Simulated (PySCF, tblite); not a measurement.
**CH₁₆N₂O₂Si₅, a small molecule taken as a stand-in for a surface group (Si site with back bonds N([SiH3])[SiH3], N([SiH3])[SiH3], OC): infrared bands and NMR shifts**

Aim: the infrared bands and NMR shifts of `CO[Si](O)(N([SiH3])[SiH3])N([SiH3])[SiH3]`.

Programs: tblite 0.8.0 and PySCF 2.14.0. All values are calculated, for the isolated system unless a continuum is named. Atoms count from 0, parts from 1.

## (1) The system as given

26 atoms, charge 0, multiplicity 1; geometry: distance geometry start.

## (2) Geometry optimisation with GFN2-xTB

The job: settings as JSON, then the geometry in Å.

```
{"job": {"kind": "relax", "xc": "GFN2-xTB", "basis": "xTB"}, "charge": 0, "multiplicity": 1}
Si    -0.382154     0.425449    -0.592734
N     -0.644922    -0.649407     0.863460
Si     0.889123    -1.007178     1.838736
Si    -2.156335    -0.406590     1.798352
N      0.626565     1.855969    -0.104719
Si     1.281226     2.825242    -1.486901
Si     0.067348     2.795058     1.351794
O      0.400638    -0.457827    -1.891299
C      0.559170    -1.854271    -1.903867
O     -1.967582     0.977573    -1.179967
H      1.980688    -1.095642     0.949005
H      1.090410     0.027000     2.765184
H      0.709001    -2.242743     2.516001
H     -2.336423    -1.472003     2.714020
H     -3.252169    -0.387321     0.897950
H     -2.087469     0.808893     2.534527
H      0.835316     2.290043    -2.711557
H      0.836032     4.200924    -1.366007
H      2.699139     2.828487    -1.441178
H      1.119024     3.624202     1.791574
H     -1.054961     3.585838     0.966214
H     -0.293713     1.875614     2.389776
H      1.393190    -2.123088    -2.494667
H     -0.298087    -2.280435    -2.329007
H      0.684795    -2.214874    -0.956414
H     -2.224123     1.085010    -2.098161
```

With the program's defaults for keys left out, this is: GFN2-xTB geometry optimisation, gas phase.

Started as:

```sh
> OMP_NUM_THREADS=1 python cluster_run.py task.json out
```

The driver reads the jobs from task.json and runs them one after another.

The log of the run:

```text
step      E/eV     max force
  0    -901.07416    2.884
  1    -901.76367    1.742
  2    -902.11596    1.007
  3    -902.19801    0.792
  4    -902.29695    0.659
  5    -902.35241    0.808
  6    -902.44825    0.563
  7    -902.49068    0.550
  8    -902.54308    0.495
  9    -902.57557    0.351
 10    -902.60668    0.480
 11    -902.62592    0.420
 12    -902.64003    0.206
 13    -902.64965    0.198
 14    -902.66009    0.323
 15    -902.67562    0.439
 16    -902.69355    0.398
 17    -902.70734    0.261
 18    -902.71643    0.165
 19    -902.72607    0.259
 20    -902.73790    0.349
 21    -902.75037    0.317
 22    -902.76065    0.232
 23    -902.76885    0.249
 24    -902.77718    0.259
 25    -902.78582    0.230
 26    -902.79139    0.143
 27    -902.79457    0.125
 28    -902.79778    0.146
 29    -902.80228    0.194
 30    -902.80686    0.198
 31    -902.81011    0.148
 32    -902.81197    0.097
 33    -902.81397    0.091
 34    -902.81668    0.117
 35    -902.81923    0.101
 36    -902.82079    0.094
 37    -902.82187    0.087
 38    -902.82312    0.079
 39    -902.82463    0.087
 40    -902.82621    0.079
 41    -902.82757    0.069
 42    -902.82874    0.068
 43    -902.83004    0.089
 44    -902.83175    0.096
 45    -902.83397    0.090
 46    -902.83665    0.101
 47    -902.83935    0.115
 48    -902.84137    0.079
 49    -902.84283    0.077
 50    -902.84437    0.100
 51    -902.84685    0.122
 52    -902.85044    0.131
 53    -902.85386    0.113
 54    -902.85667    0.085
 55    -902.85894    0.116
 56    -902.86170    0.119
 57    -902.86570    0.148
 58    -902.86986    0.130
 59    -902.87249    0.127
 60    -902.87411    0.209
 61    -902.87664    0.113
 62    -902.87877    0.087
 63    -902.88168    0.091
 64    -902.88527    0.156
 65    -902.89006    0.139
 66    -902.89341    0.143
 67    -902.89702    0.112
 68    -902.89869    0.100
 69    -902.90080    0.127
 70    -902.90307    0.117
 71    -902.90578    0.103
 72    -902.90798    0.092
 73    -902.90967    0.120
 74    -902.91088    0.075
 75    -902.91226    0.075
 76    -902.91382    0.074
 77    -902.91536    0.081
 78    -902.91676    0.077
 79    -902.91814    0.070
 80    -902.91991    0.097
 81    -902.92235    0.117
 82    -902.92515    0.124
 83    -902.92758    0.110
 84    -902.92932    0.071
 85    -902.93070    0.080
 86    -902.93275    0.100
 87    -902.93449    0.101
 88    -902.93632    0.086
 89    -902.93774    0.066
 90    -902.93891    0.057
 91    -902.93987    0.062
 92    -902.94091    0.080
 93    -902.94213    0.087
 94    -902.94342    0.076
 95    -902.94453    0.073
 96    -902.94541    0.066
 97    -902.94621    0.074
 98    -902.94702    0.076
 99    -902.94790    0.075
100    -902.94891    0.051
101    -902.95005    0.060
102    -902.95113    0.065
103    -902.95219    0.070
104    -902.95293    0.058
105    -902.95347    0.052
106    -902.95397    0.053
107    -902.95461    0.055
108    -902.95524    0.060
109    -902.95582    0.053
110    -902.95641    0.055
111    -902.95695    0.042
112    -902.95740    0.034
113    -902.95789    0.046
114    -902.95852    0.059
115    -902.95924    0.053
116    -902.95982    0.041
117    -902.96022    0.038
118    -902.96060    0.047
119    -902.96117    0.063
120    -902.96205    0.072
121    -902.96315    0.072
122    -902.96418    0.056
123    -902.96503    0.075
124    -902.96585    0.078
125    -902.96679    0.065
126    -902.96770    0.069
127    -902.96848    0.054
128    -902.96910    0.051
129    -902.96967    0.050
130    -902.97024    0.066
131    -902.97095    0.068
132    -902.97176    0.070
133    -902.97270    0.067
134    -902.97363    0.075
135    -902.97449    0.067
136    -902.97527    0.061
137    -902.97610    0.075
138    -902.97701    0.067
139    -902.97811    0.067
140    -902.97918    0.079
141    -902.98022    0.088
142    -902.98103    0.062
143    -902.98155    0.054
144    -902.98187    0.052
145    -902.98217    0.033
146    -902.98242    0.027
147    -902.98260    0.032
148    -902.98274    0.026
149    -902.98287    0.025
150    -902.98297    0.019
151    -902.98305    0.020
152    -902.98314    0.023
153    -902.98322    0.021
154    -902.98330    0.020
155    -902.98338    0.017
156    -902.98345    0.024
157    -902.98355    0.030
158    -902.98366    0.026
159    -902.98377    0.024
160    -902.98386    0.019
161    -902.98394    0.025
162    -902.98404    0.028
163    -902.98416    0.029
164    -902.98429    0.028
165    -902.98440    0.022
166    -902.98449    0.017
167    -902.98457    0.019
168    -902.98465    0.019
169    -902.98474    0.022
170    -902.98484    0.026
171    -902.98493    0.019
172    -902.98502    0.018
173    -902.98512    0.021
174    -902.98522    0.021
175    -902.98532    0.024
176    -902.98541    0.023
177    -902.98550    0.020
178    -902.98559    0.020
179    -902.98567    0.019
180    -902.98574    0.018
181    -902.98579    0.016
182    -902.98584    0.017
183    -902.98589    0.017
184    -902.98597    0.021
185    -902.98606    0.022
186    -902.98615    0.020
187    -902.98623    0.016
188    -902.98631    0.019
189    -902.98640    0.023
190    -902.98651    0.022
191    -902.98664    0.022
192    -902.98675    0.024
193    -902.98684    0.021
194    -902.98692    0.019
195    -902.98699    0.019
196    -902.98705    0.017
197    -902.98711    0.018
198    -902.98717    0.019
199    -902.98723    0.015
200    -902.98729    0.016
201    -902.98729    0.016
202    -902.98946    0.080
203    -902.99045    0.047
204    -902.99141    0.131
205    -902.99374    0.064
206    -902.99500    0.102
207    -902.99651    0.076
208    -902.99564    0.180
209    -902.99751    0.100
210    -902.99834    0.067
211    -902.99927    0.055
212    -902.99950    0.060
213    -902.99989    0.030
214    -903.00002    0.041
215    -903.00028    0.017
216    -903.00035    0.009
217    -903.00036    0.026
218    -903.00038    0.008
219    -903.00038    0.011
220    -903.00038    0.009
221    -903.00038    0.006
```

Relaxation path:

| step | energy from step 0 (eV) | largest force (eV/Å) |
| --- | --- | --- |
| 0 | 0.0000 | 2.8845 |
| 9 | -1.5014 | 0.3512 |
| 18 | -1.6423 | 0.1653 |
| 27 | -1.7204 | 0.1249 |
| 36 | -1.7466 | 0.0947 |
| 45 | -1.7598 | 0.0896 |
| 54 | -1.7825 | 0.0851 |
| 63 | -1.8075 | 0.0917 |
| 72 | -1.8338 | 0.0914 |
| 81 | -1.8482 | 0.1178 |
| 90 | -1.8647 | 0.0575 |
| 99 | -1.8737 | 0.0751 |
| 108 | -1.8811 | 0.0607 |
| 117 | -1.8861 | 0.0388 |
| 126 | -1.8935 | 0.0695 |
| 135 | -1.9003 | 0.0671 |
| 144 | -1.9077 | 0.0523 |
| 153 | -1.9091 | 0.0216 |
| 162 | -1.9099 | 0.0279 |
| 171 | -1.9108 | 0.0193 |
| 180 | -1.9116 | 0.0183 |
| 189 | -1.9122 | 0.0228 |
| 198 | -1.9130 | 0.0191 |
| 207 | -1.9223 | 0.0762 |
| 216 | -1.9262 | 0.0090 |
| 221 | -1.9262 | 0.0060 |

Close pairs (by a distance rule), those that changed most:

| bond | before (Å) | after (Å) | change (Å) |
| --- | --- | --- | --- |
| Si0–O9 | 1.779 | 1.631 | -0.148 |
| Si0–O7 | 1.755 | 1.627 | -0.127 |
| N1–Si2 | 1.853 | 1.736 | -0.117 |
| Si0–N1 | 1.829 | 1.727 | -0.102 |
| Si0–N4 | 1.817 | 1.723 | -0.094 |
| N4–Si6 | 1.821 | 1.731 | -0.090 |
| C8–H24 | 1.022 | 1.092 | +0.071 |
| N4–Si5 | 1.811 | 1.743 | -0.068 |

## (3) Infrared spectrum: GFN2-xTB

The job: settings as JSON, then the geometry in Å.

```
{"job": {"kind": "ir", "xc": "GFN2-xTB", "basis": "xTB"}, "charge": 0, "multiplicity": 1}
Si    -0.411041     0.067291    -0.521807
N     -0.401413    -1.053434     0.791888
Si     1.148007    -1.445115     1.469894
Si    -1.958526    -1.454692     1.467095
N      0.281172     1.604838    -0.166778
Si     1.814656     1.945947    -0.920958
Si    -0.468717     2.484612     1.121910
O      0.511938    -0.421383    -1.770006
C      0.394537    -1.675583    -2.378588
O     -1.992830     0.165358    -0.907002
H      2.065447    -1.834529     0.393973
H      1.709260    -0.309571     2.211046
H      0.906801    -2.583751     2.356724
H     -1.668017    -2.338624     2.597846
H     -2.740988    -2.171144     0.458167
H     -2.643842    -0.243058     1.919962
H      1.616903     2.065581    -2.366324
H      2.222581     3.239806    -0.368147
H      2.804407     0.920044    -0.590382
H      0.151399     3.807916     1.112605
H     -1.903259     2.590443     0.835994
H     -0.274980     1.818913     2.414162
H      1.169321    -1.748575    -3.142149
H     -0.588607    -1.788678    -2.841619
H      0.524870    -2.471926    -1.642831
H     -2.269082     0.829319    -1.534673
```

Method: GFN2-xTB harmonic vibrations, gas phase.

The log of the run:

```text
mode    cm-1     km/mol
  1      39.8      0.04
  2      45.9      0.11
  3      68.5      0.40
  4      79.0      0.07
  5      81.6      1.65
  6      84.9      1.31
  7      90.8      1.16
  8     106.1      0.32
  9     125.2      1.44
 10     135.0      1.64
 11     158.0      1.41
 12     161.9      3.18
 13     179.6      2.70
 14     191.8      2.94
 15     195.5     10.77
 16     210.5     12.95
 17     232.0     33.29
 18     264.6     36.70
 19     284.4      6.78
 20     312.3     50.78
 21     359.1     45.88
 22     473.5      7.97
 23     552.3     12.90
 24     562.1     18.96
 25     565.8     12.21
 26     574.4    114.64
 27     575.9     12.87
 28     578.9     92.92
 29     586.6    120.03
 30     608.6      6.06
 31     618.3     52.89
 32     750.2     25.04
 33     750.4     11.10
 34     762.4     47.50
 35     768.4     47.76
 36     770.9     34.35
 37     775.6     65.61
 38     778.2    102.64
 39     782.1    298.47
 40     785.9    339.50
 41     801.2    278.65
 42     801.8    783.92
 43     815.7    691.22
 44     827.9    214.38
 45     842.8     73.11
 46     887.0    227.80
 47     993.1    119.32
 48    1012.6    450.79
 49    1021.4    981.47
 50    1027.9    705.80
 51    1123.6    132.17
 52    1134.2      1.26
 53    1154.6     67.69
 54    1409.8      1.20
 55    1475.9      3.01
 56    1491.0      2.05
 57    2201.6    210.34
 58    2214.3    189.44
 59    2216.6     90.84
 60    2223.1    379.69
 61    2231.3    309.64
 62    2234.5    272.11
 63    2237.5    540.38
 64    2239.2    723.00
 65    2243.7     97.97
 66    2245.4    124.42
 67    2259.4    520.43
 68    2272.6    348.49
 69    2946.6     37.40
 70    2961.3     38.72
 71    2988.6     24.84
 72    3656.7     14.69
```

The strongest bands and the atoms that carry them:

| cm⁻¹ | km/mol | atoms |
| --- | --- | --- |
| 802 | 783.9 | H21 21 %, H20 21 % |
| 816 | 691.2 | H17 14 %, H16 11 % |
| 1021 | 981.5 | N4 45 %, Si0 24 %, N1 20 % |
| 1028 | 705.8 | N4 73 %, Si6 11 % |
| 2238 | 540.4 | H15 42 %, H14 33 % |
| 2239 | 723.0 | H16 43 %, H18 38 % |

## (4) Nuclear shieldings: PBE0/pcSseg-1

Settings changed since step 3:

```diff
@@ -1,2 +1,2 @@
-{"job": {"kind": "ir", "xc": "GFN2-xTB", "basis": "xTB"}, "charge": 0, "multiplicity": 1}
+{"job": {"kind": "nmr", "xc": "PBE0", "basis": "pcSseg-1"}, "charge": 0, "multiplicity": 1}
 Si    -0.411041     0.067291    -0.521807
```

Level: GIAO PBE0/pcSseg-1 NMR shielding, non-relativistic, gas phase.

The log of the run:

```text
coarse grid: 23424 points
cycle   1  E = -1754.0504609055  dE =  1.009e+00  |g| = 1.034e+00  |ddm| = 4.707e+00
cycle   2  E = -1753.8460306284  dE =  2.044e-01  |g| = 1.453e+00  |ddm| = 1.867e+00
cycle   3  E = -1754.2423772943  dE = -3.963e-01  |g| = 8.235e-02  |ddm| = 1.258e+00
cycle   4  E = -1754.2436304621  dE = -1.253e-03  |g| = 3.370e-02  |ddm| = 1.178e-01
cycle   5  E = -1754.2438383728  dE = -2.079e-04  |g| = 1.271e-02  |ddm| = 3.936e-02
cycle   6  E = -1754.2438637456  dE = -2.537e-05  |g| = 3.252e-03  |ddm| = 1.015e-02
cycle   7  E = -1754.2438657076  dE = -1.962e-06  |g| = 5.151e-04  |ddm| = 3.159e-03
final grid: 201192 points
cycle   8  E = -1754.3137790707  dE = -2.886e-05  |g| = 1.092e-02  |ddm| = 2.953e-02
cycle   9  E = -1754.3137519985  dE =  2.707e-05  |g| = 1.624e-02  |ddm| = 1.780e-02
cycle  10  E = -1754.3138009538  dE = -4.896e-05  |g| = 1.270e-03  |ddm| = 1.140e-02
cycle  11  E = -1754.3138013041  dE = -3.503e-07  |g| = 2.225e-04  |ddm| = 1.151e-03
cycle  12  E = -1754.3138013135  dE = -9.454e-09  |g| = 7.727e-05  |ddm| = 2.078e-04
cycle  13  E = -1754.3138013146  dE = -1.032e-09  |g| = 2.743e-05  |ddm| = 8.453e-05
cycle  14  E = -1754.3138013147  dE = -1.364e-10  |g| = 3.513e-06  |ddm| = 2.133e-05
converged SCF energy = -1754.3138013147

GIAO shielding tensors (ppm)
atom      isotropic    diamagn.    paramagn.     s11        s22        s33       span
  0 Si     403.411     887.870    -484.459    389.687    409.136    411.410     21.724
  1 N      257.306     339.148     -81.843    230.175    245.474    296.267     66.092
  2 Si     398.835     882.876    -484.041    361.617    367.298    467.590    105.973
  3 Si     394.333     881.020    -486.687    357.395    366.094    459.510    102.114
  4 N      249.981     339.655     -89.674    212.404    242.851    294.688     82.284
  5 Si     396.926     881.673    -484.747    359.397    369.116    462.265    102.868
  6 Si     399.562     882.216    -482.653    363.085    367.303    468.299    105.214
  7 O      295.087     405.230    -110.143    247.116    309.867    328.277     81.162
  8 C      135.457     243.251    -107.793    109.088    112.169    185.116     76.028
  9 O      277.082     393.150    -116.068    248.244    265.235    317.766     69.521
 10 H       26.883      32.255      -5.372     22.924     26.048     31.679      8.755
 11 H       26.972      32.171      -5.199     22.958     25.819     32.140      9.182
 12 H       26.976      30.944      -3.968     23.198     25.276     32.453      9.255
 13 H       27.042      30.058      -3.015     23.328     25.534     32.264      8.936
 14 H       26.671      29.874      -3.204     22.595     24.869     32.548      9.954
 15 H       26.696      30.516      -3.820     22.451     25.705     31.931      9.480
 16 H       26.857      30.657      -3.800     22.818     25.086     32.665      9.847
 17 H       27.128      30.508      -3.380     23.352     25.666     32.366      9.014
 18 H       26.845      31.691      -4.846     22.786     26.052     31.698      8.911
 19 H       27.026      30.487      -3.461     23.198     25.371     32.510      9.311
 20 H       26.859      31.069      -4.210     22.938     25.601     32.037      9.099
 21 H       26.954      31.733      -4.779     22.827     26.117     31.918      9.091
 22 H       27.801      28.673      -0.872     23.108     25.205     35.090     11.982
 23 H       27.789      29.177      -1.388     23.043     25.454     34.870     11.827
 24 H       27.831      30.959      -3.127     22.810     26.953     33.732     10.923
 25 H       29.750      33.931      -4.181     22.158     23.522     43.571     21.413
```

Wall time 2.1 min (1 thread of Intel Xeon Platinum 8375C at 2.90GHz, shared host); peak memory 1.4 GiB.

Shifts follow as δ = σ(reference) − σ, with reference shieldings (ppm) from runs at the same level and on the same kind of geometry: 1H TMS 31.72, 13C TMS 186.9, 29Si TMS 349.2, 15N NH3 267.7, 17O H2O 336.1. The references are single molecules in the gas phase, so shifts against H2O, NH3, PH3, H3PO4 or CFCl3 are not on the usual liquid scales and can be off by tens of ppm.

| atoms | environment | σ (ppm) | δ (ppm) |
| --- | --- | --- | --- |
| C8 | carbon bonded to O, 3 H | 135.5 | 51.5 |
| H14 | hydrogen on a silicon bonded to N | 26.67 | 5.05 |
| H15 | hydrogen on a silicon bonded to N | 26.70 | 5.02 |
| H18 | hydrogen on a silicon bonded to N | 26.85 | 4.87 |
| H16 | hydrogen on a silicon bonded to N | 26.86 | 4.86 |
| H20 | hydrogen on a silicon bonded to N | 26.86 | 4.86 |
| H10 | hydrogen on a silicon bonded to N | 26.88 | 4.83 |
| H21 | hydrogen on a silicon bonded to N | 26.95 | 4.76 |
| H11 | hydrogen on a silicon bonded to N | 26.97 | 4.74 |
| H12 | hydrogen on a silicon bonded to N | 26.98 | 4.74 |
| H19 | hydrogen on a silicon bonded to N | 27.03 | 4.69 |
| H13 | hydrogen on a silicon bonded to N | 27.04 | 4.67 |
| H17 | hydrogen on a silicon bonded to N | 27.13 | 4.59 |
| H23 | hydrogen on a carbon bonded to O | 27.79 | 3.93 |
| H22 | hydrogen on a carbon bonded to O | 27.80 | 3.92 |
| H24 | hydrogen on a carbon bonded to O | 27.83 | 3.89 |
| H25 | hydrogen on an oxygen bonded to Si | 29.75 | 1.97 |
| Si3 | silicon bonded to N, 3 H | 394.3 | -45.2 |
| Si5 | silicon bonded to N, 3 H | 396.9 | -47.8 |
| Si2 | silicon bonded to N, 3 H | 398.8 | -49.7 |
| Si6 | silicon bonded to N, 3 H | 399.6 | -50.4 |
| Si0 | silicon bonded to 2 N, 2 O | 403.4 | -54.3 |
| N4 | nitrogen bonded to 3 Si | 250.0 | 17.7 |
| N1 | nitrogen bonded to 3 Si | 257.3 | 10.4 |
| O9 | oxygen bonded to Si, H | 277.1 | 59.0 |
| O7 | oxygen bonded to C, Si | 295.1 | 41.0 |

The run also stored atomic charges by several schemes (e):

| atoms | Mulliken | IAO | Hirshfeld | ESP fit |
| --- | --- | --- | --- | --- |
| Si0 | 1.49 | 1.53 | 0.50 | 0.86 |
| N1 | -1.11 | -1.06 | -0.35 | -0.40 |
| Si2 | 0.59 | 0.74 | 0.34 | 0.37 |
| Si3 | 0.66 | 0.76 | 0.34 | 0.43 |
| N4 | -1.09 | -1.06 | -0.35 | -0.58 |
| Si5 | 0.67 | 0.76 | 0.33 | 0.52 |
| Si6 | 0.59 | 0.74 | 0.34 | 0.46 |
| O7 | -0.66 | -0.64 | -0.20 | -0.32 |
| C8 | -0.01 | -0.20 | -0.03 | -0.24 |
| O9 | -0.56 | -0.78 | -0.28 | -0.69 |

Mayer bond orders: Si0–N1 0.84, N1–Si2 0.90, N1–Si3 0.87, Si0–N4 0.87, N4–Si5 0.87, N4–Si6 0.91, Si0–O7 0.95, O7–C8 0.90, Si0–O9 1.02.

(Continued in part 2 of 2.)
